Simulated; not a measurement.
# P2Pd: the cost of one run

Computed with an electronic-structure code (DFT PBEsol, scalar-relativistic, plane waves, PAW, unless a step's input says otherwise).

1 further run of the same task is left out (set aside as unsound or not needed). Runs told in other sessions of the task aren't counted.

**1. Starting point**

It takes space group I4/mmm (No. 139, tetragonal). Conventional cell: a = 3.360 Å, b = 3.360 Å, c = 12.800 Å, α = 90.00°, β = 90.00°, γ = 90.00°. Bi (site symmetry 4mm) is surrounded by 4 Pd at 2.95 Å and 5 Bi at 3.36 to 3.51 Å. Pd (site symmetry 4/mmm) is surrounded by 8 Bi at 2.95 Å and 4 Pd at 3.36 Å.

As a file:

```xyz
3
Lattice="-1.6799 1.6799 6.3999 1.6799 -1.6799 6.3999 1.6799 1.6799 -6.3999" Properties=species:S:1:pos:R:3 pbc="T T T"
Bi    0.0000    0.0000    4.6467
Bi    0.0000    0.0000    8.1531
Pd    0.0000    0.0000    0.0000
```

This cell was relaxed beforehand with the same method: volume 24.08 Å³/atom, gap on the mesh none (metal).

**2. Swap Bi → P**

The start of P2Pd: fractional positions of relaxed Bi2Pd, cell scaled by 0.869, a guess from tabulated radii.

**3. A first look at the start (P2Pd)**

The input, input.yaml:

```yaml
crystal:
  lattice:
    - [-1.460142362, 1.460142362, 5.562552326]
    - [1.460142362, -1.460142362, 5.562552326]
    - [1.460142362, 1.460142362, -5.562552326]
  atoms:
    - { symbol: P, position: [0.3630299813, 0.3630299813, 0.0] }
    - { symbol: P, position: [0.6369700187, 0.6369700187, 0.0] }
    - { symbol: Pd, position: [0.0, 0.0, 0.0] }
basis:
  ecutwfc: 420
kpoints:
  mp_grid: { grid: [8, 8, 8] }
hamiltonian:
  xc: pbesol
scf:
  occupations: { method: gaussian, width: 0.1 }
output:
  forces: true
  stress: true
  eigenvalues: true
```

The run is started by

```
dft run input.yaml --threads 1 --pin off --max-ram 2560MiB --backend cpu --events-out ev --progress --plain --runs-dir out
```

Q: Estimate wall time and peak memory on 1 thread of AMD EPYC 7R32 (Zen 2), shared host.

About 2.1 s, with a peak of 0.39 GiB.
